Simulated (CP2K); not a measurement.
**HF/3-21G run of B2O2 (diboron dioxide)**

Aim: the vertical electron affinity of B2O2 (diboron dioxide) at HF/3-21G, from 2 runs. 

The calculation is run with CP2K 2026.2.

2 further runs of the same task are left out: 2 set aside as unsound or not needed.

## Step 1: The system as given

B2O2: 4 atoms, total charge 0, spin state singlet. SMILES: `O=BB=O`. The coordinates come from a PBE0-D4/def2-TZVP relaxation.

Bond lengths: O1–B2 1.197 Å, B2–B3 1.640 Å, B3–O4 1.197 Å. Angles: O1–B2–B3 180.0°, B2–B3–O4 180.0°.

## Step 2: The energy at HF/3-21G

run.inp

```
&GLOBAL
  PROJECT run
  RUN_TYPE ENERGY
  PRINT_LEVEL MEDIUM
&END GLOBAL

&FORCE_EVAL
  METHOD Quickstep
  &DFT
    BASIS_SET_FILE_NAME ./3_21g.basis
    POTENTIAL_FILE_NAME POTENTIAL
    # Quickstep
    &QS
      METHOD GAPW
      EPS_DEFAULT 1.0E-10
    &END QS
    # plane-wave cutoff in Ry
    &MGRID
      CUTOFF 280
      REL_CUTOFF 50
      NGRIDS 4
    &END MGRID
    # cluster boundary conditions
    &POISSON
      PERIODIC NONE
      POISSON_SOLVER WAVELET
    &END POISSON
    # SCF settings
    &SCF
      SCF_GUESS ATOMIC
      EPS_SCF 1.0E-07
      MAX_SCF 150
      ADDED_MOS 3
      &DIAGONALIZATION
        ALGORITHM STANDARD
      &END DIAGONALIZATION
      &MIXING
        METHOD DIRECT_P_MIXING
        ALPHA 0.4
      &END MIXING
    &END SCF
    # functional
    &XC
      &XC_FUNCTIONAL NONE
      &END XC_FUNCTIONAL
      # exact exchange
      &HF
        FRACTION 1
        &SCREENING
          EPS_SCHWARZ 1.0E-10
        &END SCREENING
        &MEMORY
          MAX_MEMORY 1050
        &END MEMORY
      &END HF
    &END XC
    # extra output
    &PRINT
      &MOMENTS
        PERIODIC F
        REFERENCE COM
        MAX_MOMENT 1
      &END MOMENTS
      &MO ON
        ENERGIES T
        OCCUPATION_NUMBERS T
        NDIGITS 6
        &EACH
          QS_SCF 0
        &END EACH
        ADD_LAST NUMERIC
      &END MO
      &LOWDIN ON
      &END LOWDIN
      &HIRSHFELD OFF
      &END HIRSHFELD
    &END PRINT
  &END DFT
  # structure
  &SUBSYS
    &CELL
      ABC 13.6 13.6 13.6
      PERIODIC NONE
    &END CELL
    &COORD
      O     -0.743090     0.459760     1.817650
      B     -0.302300     0.187070     0.739120
      B      0.302150    -0.186920    -0.739220
      O      0.743230    -0.459920    -1.817550
    &END COORD
    &TOPOLOGY
      &CENTER_COORDINATES
      &END CENTER_COORDINATES
    &END TOPOLOGY
    &KIND O
      BASIS_SET 3-21G
      POTENTIAL ALL
      LEBEDEV_GRID 194
      RADIAL_GRID 100
    &END KIND
    &KIND B
      BASIS_SET 3-21G
      POTENTIAL ALL
      LEBEDEV_GRID 194
      RADIAL_GRID 100
    &END KIND
  &END SUBSYS
&END FORCE_EVAL
```

Started as:

```sh
$ OMP_NUM_THREADS=1 cp2k.psmp -i run.inp -o run.out
```

Standard output:

```text
CP2K| version string:                                       CP2K version 2026.2
[...]
 GLOBAL| Method name                                                        CP2K
[...]
 GLOBAL| Run type                                                         ENERGY
[...]
 DFT| Spin restricted Kohn-Sham (RKS) calculation                            RKS
 DFT| Multiplicity                                                             1
[...]
 DFT| Charge                                                                   0
[...]
 QS| Method:                                                                GAPW
[...]
 QS| Density cutoff [a.u.]:                                                140.0
[...]
 QS| Relative density cutoff [a.u.]:                                        25.0
[...]
                             - Atoms:                                          4
[...]
                             - Spherical basis functions:                     36
[...]
 Number of electrons:                                                         26
[...]
     1 P_Mix/Diag. 0.40E+00    1.7     0.73664236      -198.5351182130 -1.99E+02
[...]
    16 DIIS/Diag.  0.37E-07    1.2     0.00000005      -198.0872772771  0.00E+00
  *** SCF run converged in    16 steps ***
[...]
  Overlap energy of the core charge distribution:               0.00021614155703
  Self energy of the core charge distribution:               -178.32491607335095
  Core Hamiltonian energy:                                    -25.40742237970924
  Hartree energy:                                              35.79886591217501
  Exchange-correlation energy:                                  0.00000000000000
  Hartree-Fock Exchange energy:                               -24.14778789573964
[...]
                     Mulliken Population Analysis
 #  Atom  Element  Kind  Atomic population                           Net charge
       1     O        1          8.401634                             -0.401634
       2     B        2          4.598367                              0.401633
       3     B        2          4.598368                              0.401632
       4     O        1          8.401632                             -0.401632
 # Total charge                             26.000000                  0.000000
[...]
  Dipole moment [Debye]
    X= -0.6684365E-03 Y=  0.7153392E-03 Z= -0.4665534E-03  Total=      0.0010845
 ENERGY| Total FORCE_EVAL ( QS ) energy [hartree]           -198.087277277133040
[...]
```

It took 21 s on 1 thread of Arm Neoverse V2, shared host; peak memory 0.94 GiB.

## Step 3: The doublet anion at the same level

job.inp

```
&global
 project_name job
 run_type ENERGY
 print_level MEDIUM
&end global
&force_eval
 method Quickstep
 &dft
  basis_set_file_name ./3_21g.basis
  potential_file_name POTENTIAL
  charge -1
  multiplicity 2
  lsd T
  &qs
   method GAPW
   eps_default 1.0E-10
  &end qs
  ! plane-wave cutoff in Ry
  &mgrid
   cutoff 280
   rel_cutoff 50
   ngrids 4
  &end mgrid
  ! cluster boundary conditions
  &poisson
   periodic NONE
   poisson_solver WAVELET
  &end poisson
  &scf
   scf_guess ATOMIC
   eps_scf 1.0E-07
   max_scf 150
   added_mos 3
   &diagonalization
    algorithm STANDARD
   &end diagonalization
   &mixing
    method DIRECT_P_MIXING
    alpha 0.4
   &end mixing
  &end scf
  &xc
   &xc_functional NONE
   &end xc_functional
   &hf
    fraction 1
    &screening
     eps_schwarz 1.0E-10
    &end screening
    &memory
     max_memory 1050
    &end memory
   &end hf
  &end xc
  ! extra output
  &print
   &moments
    periodic F
    reference COM
    max_moment 1
   &end moments
   &mo ON
    energies T
    occupation_numbers T
    ndigits 6
    &each
     qs_scf 0
    &end each
    add_last NUMERIC
   &end mo
   &lowdin ON
   &end lowdin
   &hirshfeld OFF
   &end hirshfeld
  &end print
 &end dft
 &subsys
  ! vacuum box
  &cell
   abc 13.6 13.6 13.6
   periodic NONE
  &end cell
  &coord
   O     -0.743090     0.459760     1.817650
   B     -0.302300     0.187070     0.739120
   B      0.302150    -0.186920    -0.739220
   O      0.743230    -0.459920    -1.817550
  &end coord
  &topology
   &center_coordinates
   &end center_coordinates
  &end topology
  &kind O
   basis_set 3-21G
   potential ALL
   lebedev_grid 194
   radial_grid 100
  &end kind
  &kind B
   basis_set 3-21G
   potential ALL
   lebedev_grid 194
   radial_grid 100
  &end kind
 &end subsys
&end force_eval
```

Started as:

```sh
$ OMP_NUM_THREADS=1 cp2k.psmp -i job.inp > job.out 2>&1
```

Standard output:

```text
CP2K| version string:                                       CP2K version 2026.2
[...]
 GLOBAL| Method name                                                        CP2K
[...]
 GLOBAL| Run type                                                         ENERGY
[...]
 DFT| Spin unrestricted (spin-polarized) Kohn-Sham calculation               UKS
 DFT| Multiplicity                                                             2
[...]
 DFT| Charge                                                                  -1
[...]
 QS| Method:                                                                GAPW
[...]
 QS| Density cutoff [a.u.]:                                                140.0
[...]
 QS| Relative density cutoff [a.u.]:                                        25.0
[...]
                             - Atoms:                                          4
[...]
                             - Spherical basis functions:                     36
[...]
 Number of electrons:                                                         14
[...]
     1 P_Mix/Diag. 0.40E+00    1.8     0.30094116      -203.3364324834 -2.03E+02
[...]
    26 DIIS/Diag.  0.15E-06    1.6     0.00000006      -198.0435757383 -2.27E-13
  *** SCF run converged in    26 steps ***
[...]
  Overlap energy of the core charge distribution:               0.00021614155703
  Self energy of the core charge distribution:               -178.32491607335095
  Core Hamiltonian energy:                                    -24.82222976782936
  Hartree energy:                                              35.60233536592904
  Exchange-correlation energy:                                  0.00000000000000
  Hartree-Fock Exchange energy:                               -24.48762110581679
[...]
  Ideal and single determinant S**2 :                    0.750000       0.760244
[...]
                     Mulliken Population Analysis
 #  Atom  Element  Kind  Atomic population (alpha,beta) Net charge  Spin moment
       1     O        1         4.369505     4.185979    -0.555484     0.183526
       2     B        2         2.630497     2.314021     0.055482     0.316476
       3     B        2         2.630494     2.314022     0.055483     0.316472
       4     O        1         4.369504     4.185978    -0.555482     0.183525
 # Total charge and spin       14.000000    13.000000    -1.000000     1.000000
[...]
  Dipole moment [Debye]
    X= -0.2969891E-03 Y=  0.4084158E-03 Z= -0.2479798E-03  Total=      0.0005626
 ENERGY| Total FORCE_EVAL ( QS ) energy [hartree]           -198.043575738264906
[...]
```

It took 44 s on 1 thread of Arm Neoverse V2, shared host; peak memory 1 GiB.

## Step 4: Outcome

At HF/3-21G:

```
                                         quantity          value
                       singlet B2O2: total energy  -198.08728 Eh
                      singlet B2O2: dipole moment         0.00 D
                        singlet B2O2: HOMO energy      -14.68 eV
                        singlet B2O2: LUMO energy        1.63 eV
                      singlet B2O2: HOMO–LUMO gap       16.32 eV
                      doublet anion: total energy  -198.04358 Eh
doublet anion: HOMO energy (highest over α and β)        0.74 eV
 doublet anion: LUMO energy (lowest over α and β)        8.62 eV
                              doublet anion: ⟨S²⟩          0.760
vertical electron affinity (to the doublet anion)      -1.189 eV
```

**Reading.** The anion lies 1.19 eV (27 kcal/mol) above the neutral: the electron isn't bound at this level, and such a value depends on the basis. Without diffuse functions anions come out too high. Hartree–Fock misses the correlation that binds many anions. The HOMO (doublet anion) lies at positive energy, 0.74 eV: the electron is unbound at this level or held by a compact basis; values depend on the basis.
